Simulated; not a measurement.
**CsTi: one candidate of a structure search**

Aim: relax a trial structure of CsTi and see where it ends.

Program: an electronic-structure code. Level of theory: DFT PBE, scalar-relativistic, plane waves, PAW. These are calculated values, not measurements.

### 1 The starting structure

It takes space group P4/mmm (No. 123, tetragonal). The conventional cell has a = 5.233 Å, b = 5.233 Å, c = 14.000 Å, α = 90.00°, β = 90.00°, γ = 90.00°. Around Cs (site symmetry 4/mmm) lie 4 Ti at 3.70 Å. Around Ti (site symmetry 4/mmm) lie 4 Cs at 3.70 Å.

Coordinates:

```cif
data_structure
_symmetry_space_group_name_H-M 'P 1'
_symmetry_Int_Tables_number 1
_cell_length_a 5.2333
_cell_length_b 5.2333
_cell_length_c 14.0000
_cell_angle_alpha 90.000
_cell_angle_beta 90.000
_cell_angle_gamma 90.000
_cell_volume 383.42
loop_
_atom_site_label
_atom_site_type_symbol
_atom_site_fract_x
_atom_site_fract_y
_atom_site_fract_z
_atom_site_occupancy
Cs1 Cs 0.00000 0.00000 0.50000 1
Ti1 Ti 0.50000 0.50000 0.50000 1
```

Recipe of the guess: random sheet by layer group and Wyckoff sites. Its size is a rough estimate.

Only a and b are periodic; c spans vacuum, so the box's volume, pressure and space group aren't properties of the sheet.

### 2 A first look at the guess

input.yaml

```yaml
crystal:
  lattice:
    - [5.233253, 0.0, 0.0]
    - [0.0, 5.233253, 0.0]
    - [0.0, 0.0, 14.0]
  atoms:
    - { symbol: Cs, position: [0.0, 0.0, 0.5] }
    - { symbol: Ti, position: [0.5, 0.5, 0.5] }
  periodic: [true, true, false]
basis:
  ecutwfc: 420
kpoints:
  mp_grid: { grid: [4, 4, 1] }
hamiltonian:
  xc: pbe
scf:
  occupations: { method: gaussian, width: 0.1 }
  lower_state_search: "off"
output:
  forces: true
  stress: true
  eigenvalues: true
```

Command:

```bash
$ dft run input.yaml --threads 1 --pin off --max-ram 2048MiB --backend cpu --events-out ev --progress --plain --runs-dir out
```

Standard output (excerpt; [...] marks lines left out):

```text
Warning: crystal.periodic: the lattice vector that does not repeat stood 0.000° off the slab's normal, 14.000 Å along it as the deck builds it. The run solves the slab on a vector along the normal, 23.800 Å long, with every atom where it was (on the deck's vector they left 14.00 Å outside [...]
Warning: RAYON_NUM_THREADS=1 ignored (pool sized by the plan → 1); use --threads N
[...]
Pseudopotentials: kind: paw
Pseudopotential: Cs, paw, valence charge 9, recommended cutoff 420 eV (normal), Cs.paw
Pseudopotential: Ti, paw, valence charge 12, recommended cutoff 420 eV (normal), Ti.paw
Functional definition: PBE
[...]
Crystal: 2 atoms, lattice volume = 651.809 Å³
Basis set: ecut = 420 eV, 12831 PW (Γ), exchange–correlation on 72×72×320 points (8 copies of the dense FFT grid, shifted against one another)
[...]
SCF iter  11: F=-8165.146895 eV  HF=-8165.146895 eV  |F-HF|=1.11e-8  |Δ(HF+E_count)|=   1.37e-7  Δρ=1.89e-6  dr2=3.32e-8  ethr=4.76e-10  ⟨swp⟩=6.2  Hψ=480  notcnv=0
[...]
SCF converged after 11 iterations
Free energy (F): -8165.146895 eV
[...]
E sigma→0 (E₀):  -8165.093192 eV
Entropy (-TS):   -0.107406 eV (-53.703 meV/atom)
Fermi energy:    -2.753100 eV
[...]
--- Forces (eV/Å), atoms counted from 1 ---
  atom   1  Cs     0.00000000     0.00000000     0.00000000
  atom   2  Ti     0.00000000    -0.00000000     0.00000000
[...]
--- 2D stress c σ (N/m, compression-positive) ---
        0.222258       0.000000       0.000000
        0.000000       0.222258       0.000000
        0.000000       0.000000       0.000000
  P = ½ c Tr σ = 0.2223 N/m
--- Band table (eV; the first three rows and the last of 6) ---
  k-point 0: bands = ["-60.4286", "-36.8181", "-36.6659", "-36.6659", "-25.6934", "-12.5949", "-12.5114", "-12.5114", "-4.9429", "-3.2604", "-2.7736", "-2.6476", "-2.6434", "-2.6434", "-1.9720"]
[...]
```

Wall time 7.3 s (1 thread of Arm Neoverse V1, shared host); peak memory 0.61 GiB.

From the probe: largest force 0.00 eV/Å, gap on this mesh none (metal). A guess like this is first relaxed loosely on the coarse mesh.

### 3 Coarse relaxation

input.yaml: that of step 2 with these lines changed.

```diff
@@ -22 +22,6 @@
   eigenvalues: true
+relax:
+  adjacent_minimum: "off"
+  f_tol: 0.04
+  max_steps: 70
+  cell: { stress_2d_tol: 0.16 }
```

Command:

```bash
$ dft run input.yaml --threads 1 --pin off --max-ram 2048MiB --backend cpu --events-out ev --progress --plain --runs-dir out
```

Standard output:

```text
Warning: crystal.periodic: the lattice vector that does not repeat stood 0.000° off the slab's normal, 14.000 Å along it as the deck builds it. The run solves the slab on a vector along the normal, 23.800 Å long, with every atom where it was (on the deck's vector they left 14.00 Å outside them, and the widest stretch free of ions among them is 0.00 Å). A fractional position that the run reports is one of the run's cell, which starts as this one, and not of the deck's: it goes into a deck with that cell's vectors. The slab on that cell runs as it stands in a deck that lists each atom with its symbol and moment, types crystal.periodic and leaves out crystal.checkpoint, crystal.saddle_side, crystal.structure_sha256, crystal.space_group, crystal.setting, crystal.reduce_to_primitive, crystal.supercell, crystal.defects and each atom's wyckoff. Where those keys changed the vectors of the plane, lay the indices of each lattice_plane and lattice_line anew on these rows. Along the normal they count this vector already. An outside_sphere can name other atoms there (type this run's as sites). In the order of the run's atom list the slab is: crystal.lattice: [[5.233253, 0.0, 0.0], [0.0, 5.233253, 0.0], [0.0, 0.0, 23.8]]; position: [0.0, 0.0, 0.2941176470588235]; position: [0.49999999999999994, 0.49999999999999994, 0.2941176470588235];
Warning: RAYON_NUM_THREADS=1 ignored (pool sized by the plan → 1); use --threads N
crystal.periodic: the lattice vector that does not repeat stood 0.000° off the slab's normal, 14.000 Å along it as the deck builds it. The run solves the slab on a vector along the normal, 23.800 Å long, with every atom where it was (on the deck's vector they left 14.00 Å outside them, and the widest stretch free of ions among them is 0.00 Å). A fractional position that the run reports is one of the run's cell, which starts as this one, and not of the deck's: it goes into a deck with that cell's vectors. The slab on that cell runs as it stands in a deck that lists each atom with its symbol and moment, types crystal.periodic and leaves out crystal.checkpoint, crystal.saddle_side, crystal.structure_sha256, crystal.space_group, crystal.setting, crystal.reduce_to_primitive, crystal.supercell, crystal.defects and each atom's wyckoff. Where those keys changed the vectors of the plane, lay the indices of each lattice_plane and lattice_line anew on these rows. Along the normal they count this vector already. An outside_sphere can name other atoms there (type this run's as sites). In the order of the run's atom list the slab is: crystal.lattice: [[5.233253, 0.0, 0.0], [0.0, 5.233253, 0.0], [0.0, 0.0, 23.8]]; position: [0.0, 0.0, 0.2941176470588235]; position: [0.49999999999999994, 0.49999999999999994, 0.2941176470588235];
Engine: dft, aarch64-unknown-linux-gnu
Pseudopotentials: kind: paw
Pseudopotential: Cs, paw, valence charge 9, recommended cutoff 420 eV (normal), Cs.paw
Pseudopotential: Ti, paw, valence charge 12, recommended cutoff 420 eV (normal), Ti.paw
Functional definition: PBE
  parameter kappa = 0.804
  parameter beta = 0.06672455060314922
  exchange = pbe_x(kappa = kappa, mu = beta*pi^2/3)
  correlation = pbe_c(beta = beta)
Crystal: 2 atoms, lattice volume = 651.809 Å³
Basis set: ecut = 420 eV, 12831 PW (Γ), exchange–correlation on 72×72×320 points (8 copies of the dense FFT grid, shifted against one another)
Bands: 15, of which v1, the nominal top of the filled ones, is band 11 counted from 1 (10 counted from 0)
Symmetry: 16 space group operations
Space group: P4/mmm (ITA 123), of the structure as read, at distance tolerance 8.7e-5 Å
k-points: 6 of 16
Non-local potential: Cs, projectors of the file, l = 0: 3, l = 1: 2, l = 2: 2, l = 3: 2
Non-local potential: Ti, projectors of the file, l = 0: 3, l = 1: 2, l = 2: 3, l = 3: 1
PAW form: soft (Blöchl's): semilocal exchange-correlation on the pseudo side does not see the compensation charge
PAW one-centre angular grid: Cs, 194 points (default); XC on 64 Gauss nodes
PAW one-centre angular grid: Ti, 590 points (default); XC on 64 Gauss nodes
Initial density: superposition of atomic densities (neutral atoms: chi_scale 0, normalization atom), corrected by the library's trained network
Initial wavefunctions: pseudopotential atomic-orbital guess
Functional: x = pbe(κ = 0.804, μ = 0.2195149727645171), c = pbe(β = 0.06672455060314922)
SCF iter   1: F=—  HF=-8165.134536 eV  |F-HF|=—  |Δ(HF+E_count)|=         —  Δρ=4.61e-3  dr2=1.64e-1  ethr=1.77e-3  ⟨swp⟩=9.3  Hψ=659  notcnv=0
preconditioner: auto → LDOS  [metal: Δε(μ)=0.013 eV  Ē_g=0.859 eV  σ=0.100 eV  W_gap=0.07  n_scr=38 (ndim 8)  ℏωp=3.3 eV  f_vac=0.749  D(μ)=26.73/eV (n_scr^D=224)  β→1.0]
SCF iter   2: F=—  HF=-8165.141130 eV  |F-HF|=—  |Δ(HF+E_count)|=   6.59e-3  Δρ=3.12e-3  dr2=5.65e-2  ethr=7.79e-4  ⟨swp⟩=2.0  Hψ=147  notcnv=0
SCF iter   3: F=—  HF=-8165.171375 eV  |F-HF|=—  |Δ(HF+E_count)|=   3.02e-2  Δρ=6.88e-3  dr2=2.24e-1  ethr=2.69e-4  ⟨swp⟩=3.0  Hψ=181  notcnv=0  recentre
SCF iter   4: F=—  HF=-8165.143567 eV  |F-HF|=—  |Δ(HF+E_count)|=   2.78e-2  Δρ=1.27e-3  dr2=1.70e-2  ethr=2.69e-4  ⟨swp⟩=1.8  Hψ=112  notcnv=0
SCF iter   5: F=—  HF=-8165.146015 eV  |F-HF|=—  |Δ(HF+E_count)|=   2.45e-3  Δρ=8.55e-4  dr2=3.85e-3  ethr=8.10e-5  ⟨swp⟩=2.3  Hψ=143  notcnv=0
SCF iter   6: F=—  HF=-8165.146465 eV  |F-HF|=—  |Δ(HF+E_count)|=   4.50e-4  Δρ=3.69e-4  dr2=5.26e-4  ethr=1.83e-5  ⟨swp⟩=2.0  Hψ=108  notcnv=0
SCF iter   7: F=—  HF=-8165.146810 eV  |F-HF|=—  |Δ(HF+E_count)|=   3.45e-4  Δρ=1.88e-4  dr2=2.96e-4  ethr=2.50e-6  ⟨swp⟩=2.7  Hψ=176  notcnv=0
SCF iter   8: F=—  HF=-8165.146815 eV  |F-HF|=—  |Δ(HF+E_count)|=   5.23e-6  Δρ=8.43e-5  dr2=2.27e-5  ethr=1.41e-6  ⟨swp⟩=2.0  Hψ=109  notcnv=0
SCF iter   9: F=—  HF=-8165.146893 eV  |F-HF|=—  |Δ(HF+E_count)|=   7.83e-5  Δρ=1.08e-5  dr2=1.04e-6  ethr=1.08e-7  ⟨swp⟩=2.5  Hψ=154  notcnv=0
SCF iter  10: F=—  HF=-8165.146895 eV  |F-HF|=—  |Δ(HF+E_count)|=   1.53e-6  Δρ=8.47e-6  dr2=3.57e-7  ethr=4.96e-9  ⟨swp⟩=3.2  Hψ=186  notcnv=0
SCF iter  11: F=-8165.146895 eV  HF=-8165.146895 eV  |F-HF|=1.36e-8  |Δ(HF+E_count)|=   1.36e-7  Δρ=1.77e-6  dr2=2.92e-8  ethr=4.76e-10  ⟨swp⟩=6.0  Hψ=480  notcnv=0
SCF 1 converged in 11 iterations: F = -8165.146895 eV  dr2 = 2.92e-8
relax step   1: F+E_penalty+E_count = -8165.14689518 eV  Δ(F+E_penalty+E_count) = +0.000e0 eV  max|allowed force component| = 2.136e-24 eV/Å  Δτ_max = 0.0000 Å  P = +0.222 N/m  Ω = 651.809 Å³  fix = [c, alpha, beta]  reactions: c +0.000 N/m  (11 SCF iters, dr2 threshold 1.00e-7 eV, accepted)
Crystal: 2 atoms, lattice volume = 655.768 Å³
Basis set: ecut = 420 eV, 12863 PW (Γ), exchange–correlation on 72×72×320 points (8 copies of the dense FFT grid, shifted against one another)
Initial density: handed on by an earlier stage of this run
Initial wavefunctions: those handed on with the density
iter 1 solved again at ethr=1.44e-6 eV; its pass at ethr=3.10e-3 eV (dr2=3.03e-4 eV) is discarded
SCF iter   1: F=—  HF=-8165.149059 eV  |F-HF|=—  |Δ(HF+E_count)|=         —  Δρ=1.63e-4  dr2=2.04e-4  ethr=1.44e-6  ⟨swp⟩=3.5  Hψ=673  notcnv=0
preconditioner: auto → LDOS  [metal: Δε(μ)=0.023 eV  Ē_g=0.890 eV  σ=0.100 eV  W_gap=0.13  n_scr=38 (ndim 8)  ℏωp=3.2 eV  f_vac=0.760  D(μ)=21.71/eV (n_scr^D=150)  β→1.0]
SCF iter   2: F=—  HF=-8165.149108 eV  |F-HF|=—  |Δ(HF+E_count)|=   4.92e-5  Δρ=3.92e-4  dr2=6.08e-4  ethr=9.73e-7  ⟨swp⟩=2.5  Hψ=152  notcnv=0  recentre
SCF iter   3: F=—  HF=-8165.149033 eV  |F-HF|=—  |Δ(HF+E_count)|=   7.53e-5  Δρ=6.96e-5  dr2=8.09e-5  ethr=9.73e-7  ⟨swp⟩=1.8  Hψ=115  notcnv=0
SCF iter   4: F=—  HF=-8165.149081 eV  |F-HF|=—  |Δ(HF+E_count)|=   4.80e-5  Δρ=2.11e-5  dr2=4.15e-6  ethr=3.85e-7  ⟨swp⟩=1.8  Hψ=101  notcnv=0
SCF iter   5: F=—  HF=-8165.149085 eV  |F-HF|=—  |Δ(HF+E_count)|=   4.23e-6  Δρ=1.23e-5  dr2=1.72e-6  ethr=1.97e-8  ⟨swp⟩=2.7  Hψ=166  notcnv=0
SCF iter   6: F=-8165.149086 eV  HF=-8165.149086 eV  |F-HF|=5.52e-8  |Δ(HF+E_count)|=   1.00e-6  Δρ=4.95e-6  dr2=8.69e-8  ethr=5.88e-10  ⟨swp⟩=6.3  Hψ=502  notcnv=0
SCF 2 converged in 6 iterations: F = -8165.149086 eV  dr2 = 8.69e-8
relax step   2: F+E_penalty+E_count = -8165.14908637 eV  Δ(F+E_penalty+E_count) = -2.191e-3 eV  max|allowed force component| = 1.430e-30 eV/Å  Δτ_max = 0.0000 Å  P = +0.202 N/m  Ω = 655.768 Å³  energy of the carried Pulay correction = -8.205e-6 eV  fix = [c, alpha, beta]  reactions: c +0.000 N/m  (6 SCF iters, dr2 threshold 1.23e-7 eV, accepted)
Crystal: 2 atoms, lattice volume = 696.517 Å³
Basis set: ecut = 420 eV, 13531 PW (Γ), exchange–correlation on 72×72×320 points (8 copies of the dense FFT grid, shifted against one another)
iter 1 solved again at ethr=8.65e-5 eV; its pass at ethr=3.10e-3 eV (dr2=1.82e-2 eV) is discarded
SCF iter   1: F=—  HF=-8165.161777 eV  |F-HF|=—  |Δ(HF+E_count)|=         —  Δρ=1.61e-3  dr2=1.71e-2  ethr=8.65e-5  ⟨swp⟩=2.2  Hψ=687  notcnv=0
preconditioner: auto → LDOS  [metal: Δε(μ)=0.041 eV  Ē_g=0.869 eV  σ=0.100 eV  W_gap=0.22  n_scr=38 (ndim 8)  ℏωp=3.1 eV  f_vac=0.763  D(μ)=23.54/eV (n_scr^D=174)  β→1.0]
SCF iter   2: F=—  HF=-8165.170038 eV  |F-HF|=—  |Δ(HF+E_count)|=   8.26e-3  Δρ=4.42e-3  dr2=7.48e-2  ethr=8.15e-5  ⟨swp⟩=2.0  Hψ=154  notcnv=0  recentre
SCF iter   3: F=—  HF=-8165.160089 eV  |F-HF|=—  |Δ(HF+E_count)|=   9.95e-3  Δρ=5.84e-4  dr2=6.17e-3  ethr=8.15e-5  ⟨swp⟩=2.5  Hψ=151  notcnv=0
SCF iter   4: F=—  HF=-8165.159536 eV  |F-HF|=—  |Δ(HF+E_count)|=   5.54e-4  Δρ=2.58e-4  dr2=8.22e-4  ethr=2.94e-5  ⟨swp⟩=1.5  Hψ=98  notcnv=0
SCF iter   5: F=—  HF=-8165.159714 eV  |F-HF|=—  |Δ(HF+E_count)|=   1.78e-4  Δρ=9.91e-5  dr2=1.29e-4  ethr=3.92e-6  ⟨swp⟩=2.3  Hψ=121  notcnv=0
SCF iter   6: F=—  HF=-8165.159758 eV  |F-HF|=—  |Δ(HF+E_count)|=   4.41e-5  Δρ=3.42e-5  dr2=4.56e-6  ethr=6.14e-7  ⟨swp⟩=2.0  Hψ=125  notcnv=0
SCF iter   7: F=—  HF=-8165.159887 eV  |F-HF|=—  |Δ(HF+E_count)|=   1.29e-4  Δρ=1.49e-5  dr2=1.13e-6  ethr=2.17e-8  ⟨swp⟩=3.3  Hψ=201  notcnv=0
SCF iter   8: F=—  HF=-8165.159888 eV  |F-HF|=—  |Δ(HF+E_count)|=   6.21e-7  Δρ=5.55e-6  dr2=1.94e-7  ethr=5.39e-9  ⟨swp⟩=2.0  Hψ=103  notcnv=0
SCF iter   9: F=-8165.159888 eV  HF=-8165.159888 eV  |F-HF|=1.32e-8  |Δ(HF+E_count)|=   8.32e-8  Δρ=1.84e-6  dr2=1.15e-8  ethr=4.84e-10  ⟨swp⟩=8.8  Hψ=442  notcnv=0
SCF 3 converged in 9 iterations: F = -8165.159888 eV  dr2 = 1.15e-8
relax step   3: F+E_penalty+E_count = -8165.15988791 eV  Δ(F+E_penalty+E_count) = -1.080e-2 eV  max|allowed force component| = 3.944e-29 eV/Å  Δτ_max = 0.0000 Å  P = +0.008 N/m  Ω = 696.517 Å³  energy of the carried Pulay correction = -8.987e-5 eV  fix = [c, alpha, beta]  reactions: c +0.000 N/m  (9 SCF iters, dr2 threshold 1.02e-7 eV, accepted)
Basis set: ecut = 420 eV, 13531 PW (Γ), exchange–correlation on 80×80×320 points (8 copies of the dense FFT grid, shifted against one another)
Initial wavefunctions: pseudopotential atomic-orbital guess (no wavefunctions were taken with the density)
iter 1 solved again at ethr=1.08e-6 eV; its pass at ethr=3.10e-3 eV (dr2=2.27e-4 eV) is discarded
SCF iter   1: F=—  HF=-8165.157076 eV  |F-HF|=—  |Δ(HF+E_count)|=         —  Δρ=5.68e-5  dr2=1.48e-6  ethr=1.08e-6  ⟨swp⟩=4.7  Hψ=999  notcnv=0
preconditioner: auto → LDOS  [metal: Δε(μ)=0.008 eV  Ē_g=0.881 eV  σ=0.100 eV  W_gap=0.05  n_scr=38 (ndim 8)  ℏωp=3.1 eV  f_vac=0.759  D(μ)=24.27/eV (n_scr^D=174)  β→1.0]
SCF iter   2: F=—  HF=-8165.159975 eV  |F-HF|=—  |Δ(HF+E_count)|=   2.90e-3  Δρ=1.41e-5  dr2=1.42e-6  ethr=7.06e-9  ⟨swp⟩=4.8  Hψ=246  notcnv=0
SCF iter   3: F=—  HF=-8165.159975 eV  |F-HF|=—  |Δ(HF+E_count)|=   2.05e-7  Δρ=1.75e-5  dr2=1.06e-6  ethr=6.78e-9  ⟨swp⟩=1.7  Hψ=113  notcnv=0
SCF iter   4: F=—  HF=-8165.159974 eV  |F-HF|=—  |Δ(HF+E_count)|=   1.70e-6  Δρ=3.14e-6  dr2=9.59e-8  ethr=5.07e-9  ⟨swp⟩=1.0  Hψ=90  notcnv=0
SCF iter   5: F=—  HF=-8165.159975 eV  |F-HF|=—  |Δ(HF+E_count)|=   1.59e-6  Δρ=1.52e-6  dr2=3.10e-8  ethr=4.57e-10  ⟨swp⟩=2.0  Hψ=113  notcnv=0
SCF iter   6: F=—  HF=-8165.159975 eV  |F-HF|=—  |Δ(HF+E_count)|=  4.97e-10  Δρ=6.07e-7  dr2=3.87e-9  ethr=1.48e-10  ⟨swp⟩=2.7  Hψ=145  notcnv=0
SCF iter   7: F=—  HF=-8165.159975 eV  |F-HF|=—  |Δ(HF+E_count)|=   9.61e-9  Δρ=3.12e-7  dr2=1.38e-9  ethr=1.84e-11  ⟨swp⟩=2.3  Hψ=123  notcnv=0
SCF iter   8: F=—  HF=-8165.159975 eV  |F-HF|=—  |Δ(HF+E_count)|=   2.71e-9  Δρ=1.62e-7  dr2=3.18e-10  ethr=6.57e-12  ⟨swp⟩=1.8  Hψ=112  notcnv=0
SCF iter   9: F=-8165.159975 eV  HF=-8165.159975 eV  |F-HF|=1.46e-9  |Δ(HF+E_count)|=   2.29e-9  Δρ=2.34e-8  dr2=9.63e-12  ethr=1.00e-12  ⟨swp⟩=8.0  Hψ=389  notcnv=0
SCF 4 converged in 9 iterations: F = -8165.159975 eV  dr2 = 9.63e-12
relax step   4: F+E_penalty+E_count = -8165.15997511 eV  Δ(F+E_penalty+E_count) = -8.719e-5 eV  max|allowed force component| = 2.051e-29 eV/Å  Δτ_max = 0.0000 Å  P = +0.008 N/m  Ω = 696.517 Å³  fix = [c, alpha, beta]  reactions: c +0.000 N/m  stress off target by 8.44e-3 N/m on what of the cell is left free  SCF on the basis re-selected at this cell (its energy is not comparable with the rows above)  (9 SCF iters)
basis re-selected at this cell: Δ(F+E_penalty+E_count) = -8.719e-5 eV, ΔP = +0.001 N/m vs the last step (what re-selecting the basis moved, of the pressure what is left beyond the Pulay correction that the steps carried, after the strain that the cell walked since its last selection, with what the two solves' SCF thresholds leave and, on support functions, any second-order correction that the steps lacked; it is no measure of the basis error at this ecutwfc). The dense FFT grid was sized anew with the basis: this SCF ran on 40×40×160 points, the steps before it on 36×36×160, so part of this shift can come from that change (see relax.cell in the input reference). This SCF's stress stands 8.44e-3 N/m from its target on what of the cell is left free (relax.cell.stress_2d_tol is 1.60e-1 N/m) and its largest allowed force component is 2.05e-29 eV/Å (relax.f_tol is 4.00e-2 eV/Å): within both
SCF converged after 9 iterations
Free energy (F): -8165.159975 eV
Harris-Foulkes:  -8165.159975 eV  (|F-HF|=1.46e-9)
Internal energy: -8165.038683 eV  (E = F + TS)
E sigma→0 (E₀):  -8165.099329 eV
Entropy (-TS):   -0.121292 eV (-60.646 meV/atom)
Fermi energy:    -2.712617 eV
--- Per-component energies (eV) ---
  E_band       = -484.602743
  E_kinetic    = 409.456195
  E_local      = -8816.994169  (includes V_loc(G=0)·N_el)
  E_nonlocal   = 44.012663
  E_hartree    = 4156.772055
  E_xc         = -265.842332
  E_vxc        = -240.374598  (∫ρ·V_xc dr)
  E_paw        = -6116.117161  (= ΣΔE_a)
  E_vpaw       = -194.247278  (= ΣTr[D̂ρ^β])
  E_aug_tail   = 0.000124  (compensation charges beyond the density's cutoff)
  E_ewald      = 2423.673942
  E_smearing   = -0.121292  (= −TS)
  E_closure    = -0.000000  (closes the sum)
  Σ components = -8165.159975   (vs F -8165.159975, Δ=0.00e0)
--- Forces (eV/Å), atoms counted from 1 ---
  atom   1  Cs    -0.00000000    -0.00000000     0.00000000
  atom   2  Ti     0.00000000     0.00000000     0.00000000
  max |Σ_I F_I| component: 3.63e-29 eV/Å
--- 2D stress c σ (N/m, compression-positive) ---
        0.008440      -0.000000       0.000000
       -0.000000       0.008440      -0.000000
        0.000000      -0.000000       0.000000
  P = ½ c Tr σ = 0.0084 N/m
--- Band table (eV; the first three rows and the last of 6) ---
  k-point 0: bands = ["-60.4155", "-36.8025", "-36.6536", "-36.6536", "-25.7383", "-12.6361", "-12.5453", "-12.5453", "-4.8633", "-3.1187", "-2.7029", "-2.6171", "-2.6171", "-2.5988", "-1.9349"]
  k-point 1: bands = ["-60.4155", "-36.8025", "-36.6537", "-36.6536", "-25.7367", "-12.6316", "-12.6055", "-12.5447", "-4.4148", "-2.9307", "-2.6670", "-2.5940", "-2.5547", "-2.5509", "-1.8432"]
  k-point 2: bands = ["-60.4155", "-36.8025", "-36.6538", "-36.6536", "-25.7351", "-12.6638", "-12.6271", "-12.5441", "-3.6088", "-2.7421", "-2.7096", "-2.5704", "-2.5556", "-2.4003", "-2.3429"]
  k-point 5: bands = ["-60.4155", "-36.8025", "-36.6537", "-36.6537", "-25.7328", "-12.6339", "-12.6339", "-12.6173", "-3.8163", "-2.8246", "-2.8246", "-2.6789", "-2.4926", "-2.3671", "-1.2207"]
--- Relaxed structure (3 steps of the walk, 3 accepted, 1 SCFs on fresh bases) ---
  F+E_penalty+E_count = -8165.15997511 eV   max|allowed force component| = 2.051e-29 eV/Å   (the final SCF, on the basis selected at the relaxed cell)
  cell:  # Å, volume = 696.5172 Å³
    - [5.409752980526921, 1.8308494550090518e-33, 7.663978754541483e-226]
    - [1.8308494550090518e-33, 5.409752980526921, 6.172863873499896e-112]
    - [3.485455305869739e-225, 2.8073200395489672e-111, 23.8]
  atoms:
    - { symbol: Cs, position: [3.450201413847687e-36, 9.200513705656028e-36, 0.2941176470588235] }
    - { symbol: Ti, position: [0.49999999999999994, 0.49999999999999994, 0.2941176470588235] }
```

Run time: 28 s. Hardware: 1 thread of Arm Neoverse V1, shared host; peak memory 0.67 GiB.

Relaxation path:

| step | energy from step 1 (eV/cell) | largest force component (eV/Å) | area (Å²) |
| --- | --- | --- | --- |
| 1 | 0.0000 | 0.0000 | 27.387 |
| 2 | -0.0022 | 0.0000 | 27.553 |
| 3 | -0.0130 | 0.0000 | 29.265 |
| 4 | -0.0131 | 0.0000 | 29.265 |

Step 1 is the start. The plane-wave basis is chosen anew at step 4, where the geometry repeats and the energy can jump. The program itself set the box along c to 23.8 Å, to cut off the images.

|  | before | after |
| --- | --- | --- |
| a (Å) | 5.233 | 5.410 |
| b (Å) | 5.233 | 5.410 |
| γ (°) | 90.0 | 90.0 |
| area (Å²/atom) | 13.69 | 14.63 |
| thickness between outermost nuclei (Å) | 0.00 | 0.00 |
| shortest distance (Å) | 3.700 | 3.825 |
| layer group | p4/mmm (No. 61) | p4/mmm (No. 61) |

[end of part 1 of 3]
